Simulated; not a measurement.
# Na3SCl3: the cost of one run

Computed with an electronic-structure code (DFT PBEsol, scalar-relativistic, plane waves, PAW, unless a step's input says otherwise).

The COD cell was measured well above room temperature, so it is larger than a cold one.

5 further runs of the same task are left out: 1 that didn't finish, 4 set aside as unsound or not needed.

## (1) The starting structure

It takes space group P4mm (No. 99, tetragonal). The conventional cell has a = 3.960 Å, b = 3.960 Å, c = 22.601 Å, α = 90.00°, β = 90.00°, γ = 90.00°. Na (site symmetry 4mm) is surrounded by 5 Cl at 2.78 to 2.80 Å. Around Cl (site symmetry 4mm) lie 5 Na at 2.80 to 2.81 Å. Around Na (site symmetry 4mm) lie 6 Cl at 2.80 to 2.82 Å. Cl (site symmetry 4mm) has 6 Na at 2.75 to 2.80 Å in its first shell of neighbours. Around Na (site symmetry 4mm) lie 5 Cl at 2.75 to 2.80 Å. Cl (site symmetry 4mm) has 5 Na at 2.80 to 2.82 Å in its first shell of neighbours.

Coordinates:

```xyz
6
Lattice="3.9602 0.0000 0.0000 0.0000 3.9602 0.0000 0.0000 0.0000 22.6005" Properties=species:S:1:pos:R:3 pbc="T T T"
Na    1.9801    1.9801    8.5000
Cl    0.0000    0.0000    8.5000
Na    0.0000    0.0000   11.3102
Cl    1.9801    1.9801   11.2815
Na    1.9801    1.9801   14.0346
Cl    0.0000    0.0000   14.1345
```

Planes are indexed in the bulk's conventional cell (Fm-3m (No. 225)), a = 5.601 Å, b = 5.601 Å, c = 5.601 Å, α = 90.00°, β = 90.00°, γ = 90.00°.

It is a (100) slab, 5.6 Å thick as cut, with 17 Å of vacuum; its outer planes are NaCl (top) and NaCl (bottom). An earlier relaxation, lower half held, gave -7620.5216 eV, gap on the mesh 4.97 eV, ionisation potential 6.74 eV (top face), 6.40 eV (bottom face), electron affinity 1.77 eV (top face), 1.43 eV (bottom face), dipole along +c -0.029 e·Å per cell.

## (2) S put at a top (Cl) site

With the adsorbate the run is spin-polarised.

input.yaml reads:

```yaml
crystal:
  lattice:
    - [3.9601791746, 0.0, 0.0]
    - [0.0, 3.9601791746, 0.0]
    - [0.0, 0.0, 24.6005390981]
  atoms:
    - { symbol: Na, position: [0.5, 0.5, 0.3455208833] }
    - { symbol: Cl, position: [0.0, 0.0, 0.3455208833] }
    - { symbol: Na, position: [0.0, 0.0, 0.4597554568] }
    - { symbol: Cl, position: [0.5, 0.5, 0.4585857567] }
    - { symbol: Na, position: [0.5, 0.5, 0.5704984583] }
    - { symbol: Cl, position: [0.0, 0.0, 0.5745601188] }
    - { symbol: S, position: [0.0, 0.0, 0.6591111115], spin: 2.0 }
basis:
  ecutwfc: 420
kpoints:
  mp_grid: { grid: [7, 7, 1] }
hamiltonian:
  xc: pbesol
scf:
  occupations: { method: gaussian, width: 0.05 }
output:
  forces: true
  eigenvalues: true
  populations: true
  write_density: true
  write_potential: true
  elf: true
  volumetric_format: npy
magnetization:
  spin_polarized: true
relax:
  adjacent_minimum: "off"
  f_tol: 0.03
  max_steps: 70
  constraints: [{ sites: [0, 1] }]
efield:
  axis: 3
  dipole_correction: true
  ramp_width: 0.04
```

Started as:

```
$ dft run input.yaml --threads 1 --pin off --max-ram 3072MiB --backend cpu --events-out ev --progress --plain --runs-dir out
```

Q: Estimate wall time and peak memory on 1 thread of Intel Xeon 6975P-C (Granite Rapids), shared host.

About 5 min, with a peak of 0.69 GiB.
